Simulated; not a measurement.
# TaWC2: single points about a listed cell

How do energy, forces, pressure and gap of TaWC2 change under moves of single atoms, further strains and shifts, swapped elements, distortions that keep the symmetry, other functionals? Each case is one self-consistent run.

Program: an electronic-structure code. Level of theory: DFT PBE, scalar-relativistic, plane waves, PAW. These are calculated values, not measurements.

### Step 1. Starting point

Symmetry: R-3m, No. 166, trigonal system. The conventional cell has a = 3.144 Å, b = 3.144 Å, c = 15.305 Å, α = 90.00°, β = 90.00°, γ = 120.00°. Ta (site symmetry -3m) has 6 C at 2.23 Å as nearest neighbours. W (site symmetry -3m) is surrounded by 6 C at 2.21 Å. Around C (site symmetry 3m) lie 3 W at 2.21 Å and 3 Ta at 2.23 Å.

Structure file:

```
Ta W C
1.0
     1.57186    0.90751    5.10162
    -1.57186    0.90751    5.10162
     0.00000   -1.81502    5.10162
Ta W C
1 1 2
Direct
  0.50000 0.50000 0.50000
  0.00000 0.00000 0.00000
  0.74907 0.74907 0.74907
  0.25093 0.25093 0.25093
```

The structure comes from the Materials Project (structure only).

### Step 2. A single atom displaced

What differs from the listed cell: atom 1 (Ta) moved by 0.04 Å.

input.yaml reads:

```yaml
crystal:
  lattice:
    - [1.5718551461, 0.9075109917, 5.1016196719]
    - [-1.5718551461, 0.9075109917, 5.1016196719]
    - [0.0, -1.8150219835, 5.1016196719]
  atoms:
    - { symbol: Ta, position: [0.5143142961, 0.4856857039, 0.5] }
    - { symbol: W, position: [0.0, 0.0, 0.0] }
    - { symbol: C, position: [0.749067, 0.749067, 0.749067] }
    - { symbol: C, position: [0.250933, 0.250933, 0.250933] }
basis:
  ecutwfc: 420
kpoints:
  mp_grid: { grid: [15, 15, 15] }
hamiltonian:
  xc: pbe
scf:
  occupations: { method: gaussian, width: 0.1 }
output:
  forces: true
  stress: true
  eigenvalues: true
```

On the command line:

```
$ dft run input.yaml --threads 1 --pin off --max-ram 1331MiB --backend cpu --events-out ev --progress --plain --runs-dir out
```

The program printed (excerpt; [...] marks lines left out):

```text
Warning: RAYON_NUM_THREADS=1 ignored (pool sized by the plan → 1); use --threads N
[...]
Pseudopotentials: kind: paw
Pseudopotential: Ta, paw, valence charge 13, recommended cutoff 420 eV (normal), Ta.paw
Pseudopotential: W, paw, valence charge 14, recommended cutoff 420 eV (normal), W.paw
Pseudopotential: C, paw, valence charge 4, recommended cutoff 420 eV (normal), C.paw
Functional definition: PBE
[...]
Crystal: 4 atoms, lattice volume = 43.664 Å³
Basis set: ecut = 420 eV, 833 PW (Γ), FFT grids on a1−a3, a2−a3, a3, exchange–correlation on 48×48×80 points (8 copies of the dense FFT grid, shifted against one another)
Bands: 22, of which v1, the nominal top of the filled ones, is band 18 counted from 1 (17 counted from 0)
Symmetry: 2 space group operations
Space group: C2 (ITA 5), of the structure as read, at distance tolerance 3.5e-5 Å
k-points: 904 of 3375 (time reversal used)
[...]
SCF iter   1: F=—  HF=-20819.602807 eV  |F-HF|=—  |Δ(HF+E_count)|=         —  Δρ=5.95e-3  dr2=1.60e-2  ethr=1.77e-3  ⟨swp⟩=5.1  Hψ=89658  notcnv=0
[...]
SCF iter   6: F=-20819.599872 eV  HF=-20819.599872 eV  |F-HF|=6.55e-11  |Δ(HF+E_count)|=   1.05e-8  Δρ=2.28e-6  dr2=1.42e-9  ethr=1.39e-10  ⟨swp⟩=3.3  Hψ=72948  notcnv=0
[...]
SCF converged after 6 iterations
Free energy (F): -20819.599872 eV
[...]
E sigma→0 (E₀):  -20819.595658 eV
Entropy (-TS):   -0.008428 eV (-2.107 meV/atom)
Fermi energy:    20.691681 eV
[...]
--- Forces (eV/Å), atoms counted from 1 ---
  atom   1  Ta    -0.27054569     0.00000000     0.00000000
  atom   2  W     -0.17733864     0.00000000     0.00000000
  atom   3  C      0.22394331    -0.01028682    -0.07865213
  atom   4  C      0.22394331     0.01028682     0.07865213
[...]
--- Stress (GPa, compression-positive) ---
       -2.755744       0.000000      -0.000000
        0.000000      -2.875432       0.126235
       -0.000000       0.126235      -1.802853
  P = ⅓ Tr σ = -2.4780 GPa (-24.780 kbar)
--- Band table (eV; the first three rows and the last of 904) ---
  k-point 0: bands = ["-54.5913", "-48.3010", "-18.8873", "-18.7016", "-18.7013", "-14.9637", "-14.6051", "-14.6040", "5.4187", "9.8909", "11.4783", "14.5973", "14.6007", "18.5037", "18.5055", "18.6354", "19.8278", "19.8457", "19.8888", "20.4719", "20.5126", "22.6187"]
[...]
```

Wall time 82 s (1 thread of an Arm CPU, shared host); peak memory 1 GiB.

Sizes of the forces (eV/Å): Ta1 0.27, W2 0.18, C3 0.24, C4 0.24.

### Step 3. A distortion that keeps the symmetry

What differs from the listed cell: strain xx, yy, zz, yz, xz, xy = -5.7, -5.7, +3.3, +0.0, +0.0, +0.0 %; atoms moved by 0.03 Å root mean square, at most 0.04 Å.

input.yaml reads:

```yaml
crystal:
  lattice:
    - [1.4823694326, 0.8558463909, 5.2703302344]
    - [-1.4823694326, 0.8558463909, 5.2703302344]
    - [0.0, -1.711692782, 5.2703302344]
  atoms:
    - { symbol: Ta, position: [0.5, 0.5, 0.5] }
    - { symbol: W, position: [0.0, 0.0, 0.0] }
    - { symbol: C, position: [0.7462949126, 0.7462949126, 0.7462949126] }
    - { symbol: C, position: [0.2537050874, 0.2537050874, 0.2537050874] }
basis:
  ecutwfc: 420
kpoints:
  mp_grid: { grid: [15, 15, 15] }
hamiltonian:
  xc: pbe
scf:
  occupations: { method: gaussian, width: 0.1 }
output:
  forces: true
  stress: true
  eigenvalues: true
  populations: true
```

On the command line:

```
$ dft run input.yaml --threads 1 --pin off --max-ram 1331MiB --backend cpu --events-out ev --progress --plain --runs-dir out
```

The program printed (excerpt; [...] marks lines left out):

```text
Warning: RAYON_NUM_THREADS=1 ignored (pool sized by the plan → 1); use --threads N
[...]
Pseudopotentials: kind: paw
Pseudopotential: Ta, paw, valence charge 13, recommended cutoff 420 eV (normal), Ta.paw
Pseudopotential: W, paw, valence charge 14, recommended cutoff 420 eV (normal), W.paw
Pseudopotential: C, paw, valence charge 4, recommended cutoff 420 eV (normal), C.paw
Functional definition: PBE
[...]
Crystal: 4 atoms, lattice volume = 40.118 Å³
Basis set: ecut = 420 eV, 785 PW (Γ), FFT grids on a1−a3, a2−a3, a3, exchange–correlation on 40×40×80 points (8 copies of the dense FFT grid, shifted against one another)
Bands: 22, of which v1, the nominal top of the filled ones, is band 18 counted from 1 (17 counted from 0)
Symmetry: 12 space group operations
Space group: R-3m (ITA 166), of the structure as read, at distance tolerance 3.4e-5 Å
k-points: 344 of 3375
[...]
SCF converged after 6 iterations
Free energy (F): -20819.061501 eV
[...]
E sigma→0 (E₀):  -20819.058169 eV
Entropy (-TS):   -0.006663 eV (-1.666 meV/atom)
Fermi energy:    22.650278 eV
[...]
--- Forces (eV/Å), atoms counted from 1 ---
  atom   1  Ta    -0.00000000    -0.00000000    -0.00000000
  atom   2  W      0.00000000     0.00000000     0.00000000
  atom   3  C     -0.00000000    -0.00000000     0.88695102
  atom   4  C      0.00000000     0.00000000    -0.88695102
[...]
--- Stress (GPa, compression-positive) ---
       42.134922       0.000000       0.000000
        0.000000      42.134922       0.000000
        0.000000       0.000000      11.706961
  P = ⅓ Tr σ = 31.9923 GPa (319.923 kbar)
--- Band table (eV; the first three rows and the last of 344) ---
[... band rows left out ...]
[...]
--- Löwdin populations: 4 sites ---
  site symbol       q [e]
     0     Ta     12.2176
     1      W     13.1208
     2      C      4.7705
     3      C      4.7705
  spilling = 0.003445 (of n_electrons = 35.000000)
```

Wall time 19 s (1 thread of an Arm CPU, shared host); peak memory 0.49 GiB.

Per atom:

```
atom  Löwdin electrons
 Ta1             12.22
  W2             13.12
  C3              4.77
  C4              4.77
```

### Step 4. Functional and cell changed: r2SCAN

What differs from the listed cell: strain xx, yy, zz, yz, xz, xy = -1.4, -1.4, +7.6, +0.0, +0.0, +0.0 %; atoms moved by 0.15 Å root mean square, at most 0.21 Å.

input.yaml reads:

```yaml
crystal:
  lattice:
    - [1.5505093532, 0.8951869924, 5.4914854472]
    - [-1.5505093532, 0.8951869924, 5.4914854472]
    - [0.0, -1.790373985, 5.4914854472]
  atoms:
    - { symbol: Ta, position: [0.5, 0.5, 0.5] }
    - { symbol: W, position: [0.0, 0.0, 0.0] }
    - { symbol: C, position: [0.735206563, 0.735206563, 0.735206563] }
    - { symbol: C, position: [0.264793437, 0.264793437, 0.264793437] }
basis:
  ecutwfc: 500
kpoints:
  mp_grid: { grid: [15, 15, 15] }
hamiltonian:
  xc: r2scan
scf:
  occupations: { method: gaussian, width: 0.1 }
output:
  forces: true
  stress: true
  eigenvalues: true
```

On the command line:

```
$ dft run input.yaml --threads 1 --pin off --max-ram 1331MiB --backend cpu --events-out ev --progress --plain --runs-dir out
```

The program printed (excerpt; [...] marks lines left out):

```text
Warning: RAYON_NUM_THREADS=1 ignored (pool sized by the plan → 1); use --threads N
[...]
Pseudopotentials: kind: paw
Pseudopotential: Ta, paw, valence charge 13, recommended cutoff 500 eV (meta_gga), Ta.paw
Pseudopotential: W, paw, valence charge 14, recommended cutoff 500 eV (meta_gga), W.paw
Pseudopotential: C, paw, valence charge 4, recommended cutoff 500 eV (meta_gga), C.paw
Functional definition: r2SCAN
[...]
Crystal: 4 atoms, lattice volume = 45.733 Å³
Basis set: ecut = 500 eV, 1179 PW (Γ), FFT grids on a1−a3, a2−a3, a3, exchange–correlation on 96×96×180 points (64 copies of the dense FFT grid, shifted against one another)
Bands: 22, of which v1, the nominal top of the filled ones, is band 18 counted from 1 (17 counted from 0)
Symmetry: 12 space group operations
Space group: R-3m (ITA 166), of the structure as read, at distance tolerance 3.6e-5 Å
k-points: 344 of 3375
[...]
SCF iter   1: F=—  HF=-20844.527916 eV  |F-HF|=—  |Δ(HF+E_count)|=         —  Δρ=8.66e-3  dr2=2.75e-2  dr2_τ=3.15e-1  ethr=1.77e-3  ⟨swp⟩=5.6  Hψ=35128  notcnv=0
[...]
SCF iter   8: F=-20844.620661 eV  HF=-20844.620661 eV  |F-HF|=3.23e-9  |Δ(HF+E_count)|=   9.76e-8  Δρ=3.03e-6  dr2=3.81e-9  dr2_τ=6.41e-10  ethr=2.86e-10  ⟨swp⟩=6.8  Hψ=31204  notcnv=0
[...]
SCF converged after 8 iterations
Free energy (F): -20844.620661 eV
[...]
E sigma→0 (E₀):  -20844.616696 eV
Entropy (-TS):   -0.007931 eV (-1.983 meV/atom)
Fermi energy:    19.621783 eV
[...]
--- Forces (eV/Å), atoms counted from 1 ---
  atom   1  Ta     0.00000000    -0.00000000     0.00000000
  atom   2  W      0.00000000     0.00000000     0.00000000
  atom   3  C      0.00000000    -0.00000000     3.41199806
  atom   4  C      0.00000000     0.00000000    -3.41199806
[...]
--- Stress (GPa, compression-positive) ---
       -4.560160       0.000000      -0.000000
        0.000000      -4.560160       0.000000
       -0.000000       0.000000     -26.451835
  P = ⅓ Tr σ = -11.8574 GPa (-118.574 kbar)
--- Band table (eV; the first three rows and the last of 344) ---
[... band rows left out ...]
[...]
```

It took 46 s on 1 thread of an Arm CPU, shared host; peak memory 0.7 GiB.

### Step 5. A change within the space group

Against the listed cell: strain xx, yy, zz, yz, xz, xy = +2.2, +2.2, -0.8, +0.0, +0.0, +0.0 %; atoms moved by 0.03 Å root mean square, at most 0.04 Å.

input.yaml reads:

```yaml
crystal:
  lattice:
    - [1.6058543729, 0.9271404545, 5.0589191152]
    - [-1.6058543729, 0.9271404545, 5.0589191152]
    - [0.0, -1.854280909, 5.0589191152]
  atoms:
    - { symbol: Ta, position: [0.5, 0.5, 0.5] }
    - { symbol: W, position: [0.0, 0.0, 0.0] }
    - { symbol: C, position: [0.7518390874, 0.7518390874, 0.7518390874] }
    - { symbol: C, position: [0.2481609126, 0.2481609126, 0.2481609126] }
basis:
  ecutwfc: 420
kpoints:
  mp_grid: { grid: [15, 15, 15] }
hamiltonian:
  xc: pbe
scf:
  occupations: { method: gaussian, width: 0.1 }
output:
  forces: true
  stress: true
  eigenvalues: true
```

On the command line:

```
$ dft run input.yaml --threads 1 --pin off --max-ram 1331MiB --backend cpu --events-out ev --progress --plain --runs-dir out
```

The program printed (excerpt; [...] marks lines left out):

```text
Warning: RAYON_NUM_THREADS=1 ignored (pool sized by the plan → 1); use --threads N
[...]
Pseudopotentials: kind: paw
Pseudopotential: Ta, paw, valence charge 13, recommended cutoff 420 eV (normal), Ta.paw
Pseudopotential: W, paw, valence charge 14, recommended cutoff 420 eV (normal), W.paw
Pseudopotential: C, paw, valence charge 4, recommended cutoff 420 eV (normal), C.paw
Functional definition: PBE
[...]
Crystal: 4 atoms, lattice volume = 45.192 Å³
Basis set: ecut = 420 eV, 893 PW (Γ), FFT grids on a1−a3, a2−a3, a3, exchange–correlation on 48×48×80 points (8 copies of the dense FFT grid, shifted against one another)
Bands: 22, of which v1, the nominal top of the filled ones, is band 18 counted from 1 (17 counted from 0)
Symmetry: 12 space group operations
Space group: R-3m (ITA 166), of the structure as read, at distance tolerance 3.6e-5 Å
k-points: 344 of 3375
[...]
the search or the solves at the SCF's close seem to have found levels that the self-consistency loop had missed (the run counts 1). By its estimate they hold under 1e-12 electrons; where the run keeps them, the occupations were computed again with them
[...]
SCF converged after 6 iterations
Free energy (F): -20819.463351 eV
[...]
E sigma→0 (E₀):  -20819.458841 eV
Entropy (-TS):   -0.009019 eV (-2.255 meV/atom)
Fermi energy:    19.880995 eV
[...]
--- Forces (eV/Å), atoms counted from 1 ---
  atom   1  Ta    -0.00000000    -0.00000000    -0.00000000
  atom   2  W     -0.00000000     0.00000000    -0.00000000
  atom   3  C     -0.00000000    -0.00000000    -0.79931518
  atom   4  C     -0.00000000     0.00000000     0.79931518
[...]
--- Stress (GPa, compression-positive) ---
      -15.955040       0.000000       0.000000
        0.000000     -15.955040      -0.000000
        0.000000      -0.000000      -6.691781
  P = ⅓ Tr σ = -12.8673 GPa (-128.673 kbar)
--- Band table (eV; the first three rows and the last of 344) ---
[... band rows left out ...]
[...]
```

Run time: 23 s. Hardware: 1 thread of an Arm CPU, shared host; peak memory 0.53 GiB.

### Step 6. Substitution of an element, cell strained: W → Os, first probe

Against the listed cell: Os takes all sites of W, and lengths are scaled by 0.978 as a first guess of the size; strain xx, yy, zz, yz, xz, xy = +0.7, +0.7, +0.7, +0.0, +0.0, +0.0 %.

input.yaml reads:

```yaml
crystal:
  lattice:
    - [1.5476764675, 0.8935514251, 5.0231452511]
    - [-1.5476764675, 0.8935514251, 5.0231452511]
    - [0.0, -1.7871028503, 5.0231452511]
  atoms:
    - { symbol: Ta, position: [0.5, 0.5, 0.5] }
    - { symbol: Os, position: [0.0, 0.0, 0.0] }
    - { symbol: C, position: [0.749067, 0.749067, 0.749067] }
    - { symbol: C, position: [0.250933, 0.250933, 0.250933] }
basis:
  ecutwfc: 420
kpoints:
  mp_grid: { grid: [6, 6, 6] }
hamiltonian:
  xc: pbe
scf:
  occupations: { method: gaussian, width: 0.1 }
output:
  forces: true
  stress: true
  eigenvalues: true
```

On the command line:

```
$ dft run input.yaml --threads 1 --pin off --max-ram 1331MiB --backend cpu --events-out ev --progress --plain --runs-dir out
```

The program printed (excerpt; [...] marks lines left out):

```text
[...]
SCF converged after 6 iterations
Free energy (F): -21816.983276 eV
[...]
E sigma→0 (E₀):  -21816.973100 eV
Entropy (-TS):   -0.020353 eV (-5.088 meV/atom)
Fermi energy:    21.553990 eV
[...]
--- Forces (eV/Å), atoms counted from 1 ---
  atom   1  Ta     0.00000000    -0.00000000    -0.00000000
  atom   2  Os    -0.00000000    -0.00000000    -0.00000000
  atom   3  C     -0.00000000     0.00000000    -0.43176052
  atom   4  C      0.00000000    -0.00000000     0.43176052
[...]
--- Stress (GPa, compression-positive) ---
       18.396271       0.000000      -0.000000
        0.000000      18.396271       0.000000
       -0.000000       0.000000      -3.657668
  P = ⅓ Tr σ = 11.0450 GPa (110.450 kbar)
--- Band table (eV; the first three rows and the last of 32) ---
  k-point 0: bands = ["-65.3009", "-47.3236", "-25.0070", "-24.6041", "-24.6041", "-14.0645", "-13.6082", "-13.6082", "5.9976", "10.6580", "12.0801", "15.0498", "15.0498", "18.5462", "18.5462", "18.6872", "20.5230", "20.5230", "20.8189", "20.8189", "20.9194", "23.1187", "23.1187"]
[...]
```

It took 2.1 s on 1 thread of an Arm CPU, shared host; peak memory 0.32 GiB.

### Step 7. One element swapped, cell strained: W → Os

input.yaml: that of step 6 with these lines changed.

```diff
@@ -13,3 +13,3 @@
 kpoints:
-  mp_grid: { grid: [6, 6, 6] }
+  mp_grid: { grid: [15, 15, 15] }
 hamiltonian:
```

On the command line:

```
$ dft run input.yaml --threads 1 --pin off --max-ram 1331MiB --backend cpu --events-out ev --progress --plain --runs-dir out
```

The program printed (excerpt; [...] marks lines left out):

```text
Warning: RAYON_NUM_THREADS=1 ignored (pool sized by the plan → 1); use --threads N
[...]
Pseudopotentials: kind: paw
Pseudopotential: Ta, paw, valence charge 13, recommended cutoff 420 eV (normal), Ta.paw
Pseudopotential: Os, paw, valence charge 16, recommended cutoff 420 eV (normal), Os.paw
Pseudopotential: C, paw, valence charge 4, recommended cutoff 420 eV (normal), C.paw
Functional definition: PBE
[...]
Crystal: 4 atoms, lattice volume = 41.680 Å³
Basis set: ecut = 420 eV, 821 PW (Γ), FFT grids on a1−a3, a2−a3, a3, exchange–correlation on 48×48×72 points (8 copies of the dense FFT grid, shifted against one another)
Bands: 23, of which v1, the nominal top of the filled ones, is band 19 counted from 1 (18 counted from 0)
Symmetry: 12 space group operations
Space group: R-3m (ITA 166), of the structure as read, at distance tolerance 3.5e-5 Å
k-points: 344 of 3375
[...]
SCF iter   1: F=—  HF=-21816.991599 eV  |F-HF|=—  |Δ(HF+E_count)|=         —  Δρ=1.39e-2  dr2=8.11e-2  ethr=1.77e-3  ⟨swp⟩=5.2  Hψ=31017  notcnv=0
[...]
SCF iter   6: F=-21816.977015 eV  HF=-21816.977015 eV  |F-HF|=6.82e-9  |Δ(HF+E_count)|=   3.01e-8  Δρ=7.18e-6  dr2=1.92e-8  ethr=2.70e-10  ⟨swp⟩=5.6  Hψ=32243  notcnv=0
[...]
SCF converged after 6 iterations
Free energy (F): -21816.977015 eV
[...]
E sigma→0 (E₀):  -21816.967256 eV
Entropy (-TS):   -0.019516 eV (-4.879 meV/atom)
Fermi energy:    21.581950 eV
[...]
--- Forces (eV/Å), atoms counted from 1 ---
  atom   1  Ta     0.00000000     0.00000000    -0.00000000
  atom   2  Os    -0.00000000     0.00000000     0.00000000
  atom   3  C     -0.00000000     0.00000000    -0.52246130
  atom   4  C      0.00000000    -0.00000000     0.52246130
[...]
--- Stress (GPa, compression-positive) ---
       19.237202       0.000000      -0.000000
        0.000000      19.237202       0.000000
       -0.000000       0.000000      -5.243539
  P = ⅓ Tr σ = 11.0770 GPa (110.770 kbar)
--- Band table (eV; the first three rows and the last of 344) ---
[... band rows left out ...]
[...]
```

Run time: 17 s. Hardware: 1 thread of an Arm CPU, shared host; peak memory 0.52 GiB.

### Step 8. Results

| step | case | energy (meV/atom) | pressure (GPa) | largest force (eV/Å) | gap on the mesh (eV) |
| --- | --- | --- | --- | --- | --- |
| 2 | a single atom displaced | +0.0 | -2.5 | 0.27 | 0.00 |
| 3 | a distortion that keeps the symmetry | +134.4 | 32.0 | 0.89 | 0.00 |
| 4 | functional and cell changed: r2SCAN | n/a | -11.9 | 3.41 | 0.00 |
| 5 | a change within the space group | +34.2 | -12.9 | 0.80 | 0.00 |
| 7 | one element swapped, cell strained: W → Os | n/a | 11.1 | 0.52 | 0.00 |

Energies are counted from step 2, with the smearing taken to zero. Other atoms or functionals have another zero of energy (n/a). A gap of 0.00 means none on the mesh at this level.

In words: Among the distorted cells of the listed formula and level the largest force, 0.89 eV/Å, comes in step 3, shared by 2 atoms. The distorted cells of the listed formula and level show no gap on the mesh. The runs treat Os, Ta, W without spin-orbit coupling.
